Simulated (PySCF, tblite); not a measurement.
**C3H7AsGeS: geometry, infrared bands and NMR shifts**

Wanted: the infrared bands and NMR shifts of C3H7AsGeS (`C#[C][Ge@@H]([AsH2])[S]C`), by calculation.

Programs: tblite 0.8.0 and PySCF 2.14.0, with density-fitted response routines of our own. Each step states its level of theory. These are calculated values for one molecule in the gas phase, unless marked as measured. Atoms are numbered from 0 throughout.

## Step 1: The starting structure

13 atoms, charge 0, multiplicity 1; geometry from: force field or distance geometry start.

Bonds of the start (Å): C0–C1 1.20, C1–Ge2 1.90, Ge2–As3 2.37, Ge2–S4 2.20, S4–C5 1.82, C0–H6 1.08, Ge2–H7 1.56, As3–H8 1.54, As3–H9 1.56, C5–H10 1.10, C5–H11 1.13, C5–H12 1.09.

## Step 2: Optimising the geometry with GFN2-xTB

Job settings and geometry (Å):

```
{"job": {"kind": "relax", "xc": "GFN2-xTB", "basis": "xTB"}, "charge": 0, "multiplicity": 1}
C     -0.599600     3.009900    -0.555300
C     -0.606100     1.833800    -0.301800
Ge    -0.562600    -0.009100     0.145800
As    -2.728300    -0.895200    -0.235900
S      1.039100    -0.956100    -1.031800
C      2.502600    -0.939900     0.044600
H     -0.629400     4.069200    -0.785500
H     -0.199900    -0.227900     1.650500
H     -3.732900    -0.640400     0.900600
H     -2.740100    -2.363000    -0.756300
H      2.916300     0.073200     0.090200
H      2.096200    -1.266300     1.050400
H      3.240300    -1.687500    -0.233300
```

Started as:

```sh
$ OMP_NUM_THREADS=1 python probes_run.py task.json out
```

This one command runs all jobs of the session in turn.

Log:

```text
step      E/eV     max force
  0    -474.13641    3.185
  1    -474.42605    2.846
  2    -474.69159    7.165
  3    -474.98874    5.275
  4    -475.17418    1.639
  5    -475.27202    0.927
  6    -475.36188    1.136
  7    -475.40926    0.936
  8    -475.43481    0.527
  9    -475.44576    0.432
 10    -475.45941    0.623
 11    -475.46880    0.508
 12    -475.47540    0.260
 13    -475.48040    0.216
 14    -475.48523    0.393
 15    -475.49222    0.429
 16    -475.49962    0.273
 17    -475.50637    0.279
 18    -475.51114    0.200
 19    -475.51415    0.155
 20    -475.51636    0.124
 21    -475.51869    0.131
 22    -475.52108    0.196
 23    -475.52293    0.167
 24    -475.52404    0.089
 25    -475.52482    0.079
 26    -475.52576    0.138
 27    -475.52692    0.168
 28    -475.52795    0.108
 29    -475.52866    0.082
 30    -475.52932    0.077
 31    -475.53011    0.129
 32    -475.53101    0.141
 33    -475.53182    0.097
 34    -475.53249    0.070
 35    -475.53315    0.118
 36    -475.53398    0.130
 37    -475.53500    0.115
 38    -475.53606    0.129
 39    -475.53701    0.095
 40    -475.53781    0.104
 41    -475.53853    0.085
 42    -475.53933    0.104
 43    -475.54035    0.134
 44    -475.54161    0.200
 45    -475.54279    0.176
 46    -475.54350    0.069
 47    -475.54388    0.050
 48    -475.54429    0.102
 49    -475.54486    0.135
 50    -475.54552    0.116
 51    -475.54620    0.091
 52    -475.54694    0.101
 53    -475.54785    0.232
 54    -475.54897    0.196
 55    -475.55007    0.195
 56    -475.55082    0.055
 57    -475.55124    0.062
 58    -475.55181    0.113
 59    -475.55264    0.102
 60    -475.55385    0.158
 61    -475.55502    0.093
 62    -475.55592    0.181
 63    -475.55659    0.086
 64    -475.55715    0.074
 65    -475.55769    0.077
 66    -475.55846    0.106
 67    -475.55923    0.104
 68    -475.55986    0.067
 69    -475.56048    0.067
 70    -475.56128    0.090
 71    -475.56240    0.117
 72    -475.56365    0.116
 73    -475.56480    0.122
 74    -475.56581    0.120
 75    -475.56720    0.248
 76    -475.56849    0.098
 77    -475.56934    0.080
 78    -475.57035    0.088
 79    -475.57126    0.142
 80    -475.57249    0.145
 81    -475.57325    0.069
 82    -475.57362    0.042
 83    -475.57386    0.050
 84    -475.57415    0.059
 85    -475.57449    0.053
 86    -475.57482    0.054
 87    -475.57509    0.049
 88    -475.57530    0.040
 89    -475.57548    0.037
 90    -475.57566    0.049
 91    -475.57587    0.044
 92    -475.57618    0.052
 93    -475.57699    0.076
 94    -475.57762    0.091
 95    -475.57834    0.069
 96    -475.57865    0.042
 97    -475.57881    0.040
 98    -475.57896    0.041
 99    -475.57909    0.050
100    -475.57921    0.052
101    -475.57931    0.041
102    -475.57938    0.024
103    -475.57945    0.019
104    -475.57951    0.024
105    -475.57955    0.023
106    -475.57958    0.016
107    -475.57959    0.010
108    -475.57961    0.010
```

Relaxation path: (not every step is listed)

```csv
step,energy from step 0 (eV),largest force (eV/Å)
0,0.0000,3.1851
1,-0.2896,2.8456
2,-0.5552,7.1645
3,-0.8523,5.2751
4,-1.0378,1.6391
5,-1.1356,0.9267
6,-1.2255,1.1355
7,-1.2729,0.9363
8,-1.2984,0.5267
17,-1.3700,0.2787
26,-1.3893,0.1383
35,-1.3967,0.1182
44,-1.4052,0.2003
53,-1.4114,0.2325
62,-1.4195,0.1812
71,-1.4260,0.1166
80,-1.4361,0.1449
89,-1.4391,0.0372
98,-1.4425,0.0412
103,-1.4430,0.0192
104,-1.4431,0.0239
105,-1.4431,0.0228
106,-1.4432,0.0162
107,-1.4432,0.0105
108,-1.4432,0.0103
```

Distances of close pairs at the start and the end, largest changes first:

```csv
bond,before (Å),after (Å),change (Å)
As3–H9,1.557,1.501,-0.056
C5–H11,1.133,1.086,-0.047
Ge2–As3,2.371,2.410,+0.039
Ge2–S4,2.202,2.237,+0.035
As3–H8,1.538,1.506,-0.032
C0–H6,1.084,1.054,-0.030
C1–Ge2,1.897,1.924,+0.027
Ge2–H7,1.563,1.546,-0.017
```

The next job starts from the end point, and lists it.

## Step 3: Vibrational analysis with GFN2-xTB

Job settings and geometry (Å):

```
{"job": {"kind": "ir", "xc": "GFN2-xTB", "basis": "xTB"}, "charge": 0, "multiplicity": 1}
C     -0.121371     2.682153    -0.379713
C     -0.390509     1.535345    -0.133059
Ge    -0.772796    -0.330626     0.137486
As    -2.944586    -0.939747    -0.710257
S      0.921556    -1.420216    -0.836265
C      2.313939    -0.585084    -0.013854
H      0.106046     3.692795    -0.573815
H     -0.545242    -0.470276     1.660292
H     -3.562933    -0.532554     0.601393
H     -2.774237    -2.331698    -0.174939
H      2.260126     0.483928    -0.199494
H      2.286829    -0.786626     1.053255
H      3.218789    -0.996910    -0.448757
```

Log:

```text
mode    cm-1     km/mol
  1      45.5      2.19
  2      51.4      1.81
  3      64.6      0.45
  4      72.6      1.32
  5      87.8      2.83
  6     119.6      0.35
  7     168.5      1.50
  8     217.8     11.37
  9     243.1     16.83
 10     278.5     16.47
 11     371.8     48.33
 12     475.4     52.88
 13     586.1    142.60
 14     629.2     82.88
 15     643.7     51.53
 16     655.3     94.80
 17     674.1     81.56
 18     690.2    169.37
 19     718.6     18.82
 20     951.0      0.38
 21     955.8     12.04
 22    1003.8    128.91
 23    1321.5      2.15
 24    1450.5      4.80
 25    1453.7      6.70
 26    1666.2    478.15
 27    1884.4    694.07
 28    1919.3    487.49
 29    2172.4     13.58
 30    3017.0      4.00
 31    3022.1      7.77
 32    3052.3      5.03
 33    3332.9      0.25
```

Which atoms move in the most intense modes:

```csv
cm⁻¹,km/mol,atoms
586,142.6,"H7 67 %, H8 19 %"
629,82.9,"H9 51 %, H7 36 %"
655,94.8,"H6 29 %, H7 26 %, H9 21 %, H8 14 %"
690,169.4,"H6 45 %, H7 41 %"
1004,128.9,"H8 49 %, H9 49 %"
1666,478.1,H7 99 %
1884,694.1,H8 96 %
1919,487.5,H9 96 %
```

## Step 4: Shielding tensors: PBE0/pcSseg-1

The job, as its differences from that of step 3:

```diff
@@ -1,2 +1,2 @@
-{"job": {"kind": "ir", "xc": "GFN2-xTB", "basis": "xTB"}, "charge": 0, "multiplicity": 1}
+{"job": {"kind": "nmr", "xc": "PBE0", "basis": "pcSseg-1"}, "charge": 0, "multiplicity": 1}
 C     -0.121371     2.682153    -0.379713
```

Method: GIAO PBE0/pcSseg-1 NMR shielding, non-relativistic, gas phase.

Log:

```text
coarse grid: 53912 points
cycle   1  E = -4828.1528017381  dE = -1.040e+00  |g| = 1.158e+00  |ddm| = 3.703e+00
cycle   2  E = -4828.1123528927  dE =  4.045e-02  |g| = 1.123e+00  |ddm| = 1.430e+00
cycle   3  E = -4828.2497921746  dE = -1.374e-01  |g| = 1.707e-01  |ddm| = 9.563e-01
cycle   4  E = -4828.2539632768  dE = -4.171e-03  |g| = 6.929e-02  |ddm| = 2.235e-01
cycle   5  E = -4828.2548580368  dE = -8.948e-04  |g| = 2.945e-02  |ddm| = 7.414e-02
cycle   6  E = -4828.2550690189  dE = -2.110e-04  |g| = 4.682e-03  |ddm| = 2.169e-02
cycle   7  E = -4828.2550738216  dE = -4.803e-06  |g| = 1.152e-03  |ddm| = 5.392e-03
final grid: 109088 points
cycle   8  E = -4828.2550581246  dE =  9.371e-08  |g| = 1.413e-03  |ddm| = 3.180e-03
cycle   9  E = -4828.2550575352  dE =  5.894e-07  |g| = 2.138e-03  |ddm| = 3.083e-03
cycle  10  E = -4828.2550585331  dE = -9.979e-07  |g| = 5.312e-04  |ddm| = 1.784e-03
cycle  11  E = -4828.2550586030  dE = -6.985e-08  |g| = 4.532e-05  |ddm| = 4.088e-04
cycle  12  E = -4828.2550586035  dE = -4.893e-10  |g| = 8.506e-06  |ddm| = 6.095e-05
converged SCF energy = -4828.2550586035

GIAO shielding tensors (ppm)
atom      isotropic    diamagn.    paramagn.     s11        s22        s33       span
  0 C       83.427     260.216    -176.789     -3.976      7.313    246.944    250.921
  1 C       96.404     270.899    -174.495     -6.619      2.475    293.355    299.974
  2 Ge    1386.566    2755.017   -1368.451   1291.000   1328.933   1539.766    248.766
  3 As    1953.815    2875.096    -921.280   1825.690   1994.039   2041.716    216.026
  4 S      650.330    1057.145    -406.815    554.602    594.842    801.546    246.944
  5 C      169.411     250.876     -81.465    157.019    161.369    189.846     32.827
  6 H       29.685      33.535      -3.851     24.010     24.591     40.453     16.443
  7 H       25.767      28.350      -2.582     19.540     20.725     37.037     17.497
  8 H       29.399      27.594       1.805     21.310     24.586     42.300     20.991
  9 H       29.583      28.012       1.571     21.207     25.336     42.205     20.998
 10 H       29.148      31.087      -1.939     22.580     29.121     35.742     13.162
 11 H       29.665      30.188      -0.523     24.108     27.229     37.658     13.550
 12 H       29.553      28.610       0.942     23.536     26.090     39.032     15.497
```

Run time: 91 s. Hardware: 1 thread of Intel Xeon at 2.50GHz, shared host; peak memory 0.89 GiB.

The references, computed at this level on geometries of the same kind, shield at (ppm): ¹H TMS 31.72, ¹³C TMS 186.9, ³³S CS2 504, ⁷³Ge GeMe4 1331, ⁷⁵As AsH3 1989. Their shielding less the atom's gives the shift. The references are single molecules in the gas phase. Shifts against hydride references such as AlH4− lie on their own scale. Atoms listed in one row are averaged.

```csv
atoms,environment,σ (ppm),δ (ppm)
C0,terminal alkyne carbon,83.4,103.5
C1,alkyne carbon,96.4,90.5
C5,methyl carbon bonded to S,169.4,17.5
H7,"hydrogen on a germanium bonded to C, As, S",25.77,5.95
"H10, H11, H12",hydrogen on a methyl carbon bonded to S,29.46,2.26
"H8, H9",hydrogen on an arsenic bonded to Ge,29.49,2.23
H6,hydrogen on a terminal alkyne carbon,29.68,2.03
Ge2,"germanium bonded to C, As, S, H",1387,-56
As3,"arsenic bonded to Ge, 2 H",1954,35
S4,"sulfur bonded to C, Ge",650,-147
```

Charges from the same density, by scheme (e):

```csv
atoms,Mulliken,IAO,Hirshfeld,ESP fit
C0,-0.32,-0.20,-0.09,-0.42
C1,-0.16,-0.30,-0.17,-0.01
Ge2,0.56,0.54,0.29,0.25
As3,-0.20,0.03,0.08,-0.08
S4,-0.23,-0.16,-0.11,-0.19
C5,-0.38,-0.49,-0.12,-0.59
```

Mayer bond orders: C0–C1 2.71, C1–Ge2 0.75, Ge2–As3 1.00, Ge2–S4 1.02, S4–C5 0.98.

## Step 5: Results

```
                                                              quantity                       value
                             strongest single infrared mode (GFN2-xTB)       1884 cm⁻¹, 694 km/mol
                                          zero-point energy (GFN2-xTB)               48.6 kcal/mol
                                ¹³C shifts against TMS (PBE0/pcSseg-1)       103.5, 90.5, 17.5 ppm
¹H shifts against TMS (PBE0/pcSseg-1, means over atoms taken as alike)  5.95, 2.26, 2.23, 2.03 ppm
                             ⁷³Ge shifts against GeMe4 (PBE0/pcSseg-1)                     -56 ppm
                              ⁷⁵As shifts against AsH3 (PBE0/pcSseg-1)                      35 ppm
                                ³³S shifts against CS2 (PBE0/pcSseg-1)                    -147 ppm
```

What this shows: The optimisation took 108 steps and gained 1.443 eV; among the close pairs (by a distance rule), As3–H9 changed most, from 1.557 to 1.501 Å. No mode is imaginary among the 33: a minimum at this level. The strongest single mode, at 1884 cm⁻¹, moves mainly H8. Unscaled tight-binding wavenumbers are off by several per cent, some by more. Its intensities can rank the bands wrongly. At PBE0/pcSseg-1: Shielding is most anisotropic at C1 (span 300 ppm, paramagnetic term -174 ppm). Spin-orbit coupling is left out, which matters for shieldings and couplings at and beside the heavy atoms.
